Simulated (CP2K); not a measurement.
**AM1 run of C2H9BOSi (SMILES BC(C)[SiH2]O)**

What is the vertical electron affinity of C2H9BOSi at AM1? 

The calculation is run with CP2K 2026.2.

5 further runs of the same task are left out: 2 that didn't finish, 3 set aside as unsound or not needed.

### Step 1. The structure to begin with

C2H9BOSi has 14 atoms, charge 0, and is taken as a singlet. As SMILES, `BC(C)[SiH2]O`. The shape comes from a force field and isn't a relaxed structure. This is one conformer, not always the lowest.

Bond lengths: B1–C2 1.586 Å, C2–C3 1.496 Å, C2–Si4 1.865 Å, Si4–O5 1.787 Å, B1–H6 1.117 Å, B1–H7 1.221 Å, C2–H8 1.122 Å, C3–H9 1.105 Å, C3–H10 1.128 Å, C3–H11 1.144 Å, Si4–H12 1.467 Å, Si4–H13 1.409 Å, O5–H14 0.951 Å. Some angles: B1–C2–C3 108.9°, B1–C2–Si4 111.1°, C3–C2–Si4 108.3°, C2–Si4–O5 107.7°, B1–C2–H8 112.8°, C3–C2–H8 106.8°, Si4–C2–H8 108.7°, C2–B1–H6 124.4°, C2–B1–H7 116.3°, C2–C3–H9 113.2°.

### Step 2. A single-point energy at AM1

calc.inp

```
&GLOBAL
  PROJECT calc
  RUN_TYPE ENERGY
  PRINT_LEVEL MEDIUM
&END
&FORCE_EVAL
  METHOD Quickstep
  &DFT
    &QS
      METHOD AM1
      EPS_DEFAULT 1.0E-10
      &SE
        &COULOMB
          CUTOFF [angstrom] 50
          RC_RANGE [angstrom] 0
        &END
        &EXCHANGE
          CUTOFF [angstrom] 50
          RC_RANGE [angstrom] 0
        &END
      &END
    &END
    # no periodic images
    &POISSON
      PERIODIC NONE
      POISSON_SOLVER ANALYTIC
    &END
    &SCF
      SCF_GUESS ATOMIC
      EPS_SCF 1.0E-07
      MAX_SCF 100
      ADDED_MOS 2
      &DIAGONALIZATION
        ALGORITHM STANDARD
      &END
      &MIXING
        METHOD DIRECT_P_MIXING
        ALPHA 0.4
      &END
    &END
    # extra output
    &PRINT
      &MOMENTS
        PERIODIC F
        REFERENCE COM
        MAX_MOMENT 1
      &END
      &MO ON
        ENERGIES T
        OCCUPATION_NUMBERS T
        NDIGITS 6
        &EACH
          QS_SCF 0
        &END
        ADD_LAST NUMERIC
      &END
      &HIRSHFELD OFF
      &END
    &END
  &END
  &SUBSYS
    # box in angstrom
    &CELL
      ABC 20 19.4 20.6
      PERIODIC NONE
    &END
    &COORD
      UNIT bohr
      B     -1.8294439    -0.2819471     2.6601675
      C     -0.0026456     0.9550676     0.6304126
      C      2.6601675     0.7764885     1.5648822
      Si    -0.2093817    -0.7318909    -2.4573999
      O     -3.3701376    -0.3985432    -3.5967157
      H     -1.7585791    -2.3084894     3.2490061
      H     -3.4627342     1.0922617     3.5371894
      H     -0.4044014     3.0120345     0.3110489
      H      4.0443919     1.6591795     0.2740103
      H      3.2803756    -1.2269992     1.9475517
      H      2.9099893     1.8256644     3.4376008
      H      0.2233656    -3.4393015    -2.0503528
      H      1.3517211     0.3478986    -4.3252052
      H     -3.4570650    -1.3366033    -5.1277718
    &END
    &TOPOLOGY
      &CENTER_COORDINATES
      &END
    &END
  &END
&END
```

The run is started by

```
$ OMP_NUM_THREADS=1 cp2k.psmp calc.inp > calc.out
```

The log of the run:

```text
CP2K| version string:                                       CP2K version 2026.2
[...]
 GLOBAL| Method name                                                        CP2K
[...]
 GLOBAL| Run type                                                         ENERGY
[...]
                             - Atoms:                                         14
[...]
                             - Spherical basis functions:                     29
[...]
 Number of electrons:                                                         30
[...]
     1 P_Mix/Diag. 0.40E+00    0.0     0.82904229       -23.4456166752 -2.34E+01
[...]
    22 DIIS/Diag.  0.63E-07    0.0     0.00000007       -31.3866372114 -4.97E-14
  *** SCF run converged in    22 steps ***
  Core-core repulsion energy [eV]:                           2104.36063170042689
  Core Hamiltonian energy [eV]:                             -1322.47881036597437
  Two-electron integral energy [eV]:                        -3271.91130892256342
  Electronic energy [eV]:                                   -2958.43446482725585
  Total energy [eV]:                                         -854.07383312682941
  Atomic reference energy [eV]:                               851.34061363826072
  Heat of formation [kcal/mol]:                               -63.02954374503503
[...]
 SE_DIPOLE| Moment [Debye]         -1.93171741       0.73523473       0.53971239
 SE_DIPOLE| Derivative [a.u.]       0.00000000       0.00000000       0.00000000
 ENERGY| Total FORCE_EVAL ( QS ) energy [hartree]            -31.386637211434923
[...]
```

Run time: 0.44 s. Hardware: 1 thread of Arm Neoverse N1, shared host; peak memory 0.14 GiB.

### Step 3. The doublet anion, same level

calc.inp

```
&GLOBAL
    PROJECT calc
    RUN_TYPE ENERGY
    PRINT_LEVEL MEDIUM
&END
&FORCE_EVAL
    METHOD QS
    &DFT
        CHARGE -1
        MULTIPLICITY 2
        SPIN_POLARIZED T
        &QS
            METHOD AM1
            EPS_DEFAULT 1.0E-10
            &SE
                &COULOMB
                    CUTOFF [angstrom] 50
                    RC_RANGE [angstrom] 0
                &END
                &EXCHANGE
                    CUTOFF [angstrom] 50
                    RC_RANGE [angstrom] 0
                &END
            &END
        &END
        &POISSON
            PERIODIC NONE
            POISSON_SOLVER ANALYTIC
        &END
        &SCF
            SCF_GUESS ATOMIC
            EPS_SCF 1.0E-07
            MAX_SCF 150
            ADDED_MOS 8
            &DIAGONALIZATION
                ALGORITHM STANDARD
            &END
            &MIXING
                METHOD DIRECT_P_MIXING
                ALPHA 0.4
            &END
        &END
        &PRINT
            &MOMENTS
                PERIODIC F
                REFERENCE COM
                MAX_MOMENT 1
            &END
            &MO ON
                ENERGIES T
                OCCUPATION_NUMBERS T
                NDIGITS 6
                &EACH
                    QS_SCF 0
                &END
                ADD_LAST NUMERIC
            &END
            &HIRSHFELD OFF
            &END
        &END
    &END
    &SUBSYS
        &CELL
            ABC [angstrom] 20 19.4 20.6
            PERIODIC NONE
        &END
        &COORD
            UNIT bohr
            B     -1.8294439    -0.2819471     2.6601675
            C     -0.0026456     0.9550676     0.6304126
            C      2.6601675     0.7764885     1.5648822
            Si    -0.2093817    -0.7318909    -2.4573999
            O     -3.3701376    -0.3985432    -3.5967157
            H     -1.7585791    -2.3084894     3.2490061
            H     -3.4627342     1.0922617     3.5371894
            H     -0.4044014     3.0120345     0.3110489
            H      4.0443919     1.6591795     0.2740103
            H      3.2803756    -1.2269992     1.9475517
            H      2.9099893     1.8256644     3.4376008
            H      0.2233656    -3.4393015    -2.0503528
            H      1.3517211     0.3478986    -4.3252052
            H     -3.4570650    -1.3366033    -5.1277718
        &END
        &TOPOLOGY
            &CENTER_COORDINATES
            &END
        &END
    &END
&END
```

The run is started by

```
$ OMP_NUM_THREADS=1 cp2k.psmp -i calc.inp -o calc.out
```

The log of the run:

```text
CP2K| version string:                                       CP2K version 2026.2
[...]
 GLOBAL| Method name                                                        CP2K
[...]
 GLOBAL| Run type                                                         ENERGY
[...]
                             - Atoms:                                         14
[...]
                             - Spherical basis functions:                     29
[...]
 Number of electrons:                                                         16
[...]
     1 P_Mix/Diag. 0.40E+00    0.0     0.41274844       -23.6284463113 -2.36E+01
[...]
   128 DIIS/Diag.  0.53E-07    0.0     0.00000010       -31.3620379992 -2.13E-14
  *** SCF run converged in   128 steps ***
  Core-core repulsion energy [eV]:                           2104.36063170042689
  Core Hamiltonian energy [eV]:                             -1339.68144061203293
  Two-electron integral energy [eV]:                        -3236.16729121702247
  Electronic energy [eV]:                                   -2957.76508622054462
  Total energy [eV]:                                         -853.40445452011761
  Atomic reference energy [eV]:                               851.34061363826072
  Heat of formation [kcal/mol]:                               -47.59330514429715
[...]
 SE_DIPOLE| Moment [Debye]         -1.39432407       0.54979932       0.71745162
 SE_DIPOLE| Derivative [a.u.]       0.00000000       0.00000000       0.00000000
 ENERGY| Total FORCE_EVAL ( QS ) energy [hartree]            -31.362037999199323
[...]
```

It took 0.89 s on 1 thread of Arm Neoverse N1, shared host; peak memory 0.14 GiB.

### Step 4. Outcome

At AM1:

```
                                         quantity           value
                   singlet C2H9BOSi: total energy    -31.38664 Eh
                  singlet C2H9BOSi: dipole moment          2.14 D
                    singlet C2H9BOSi: HOMO energy       -10.42 eV
                    singlet C2H9BOSi: LUMO energy         1.01 eV
                  singlet C2H9BOSi: HOMO–LUMO gap        11.43 eV
              singlet C2H9BOSi: heat of formation  -63.0 kcal/mol
                      doublet anion: total energy    -31.36204 Eh
doublet anion: HOMO energy (highest over α and β)         0.23 eV
 doublet anion: LUMO energy (lowest over α and β)         6.65 eV
                 doublet anion: heat of formation  -47.6 kcal/mol
vertical electron affinity (to the doublet anion)       -0.669 eV
```

What this shows: The anion lies 0.67 eV (64.6 kJ/mol) above the neutral: the electron isn't bound at this level. The HOMO (doublet anion) lies at positive energy, 0.23 eV: the electron is unbound at this level or held by a compact basis; values depend on the basis.
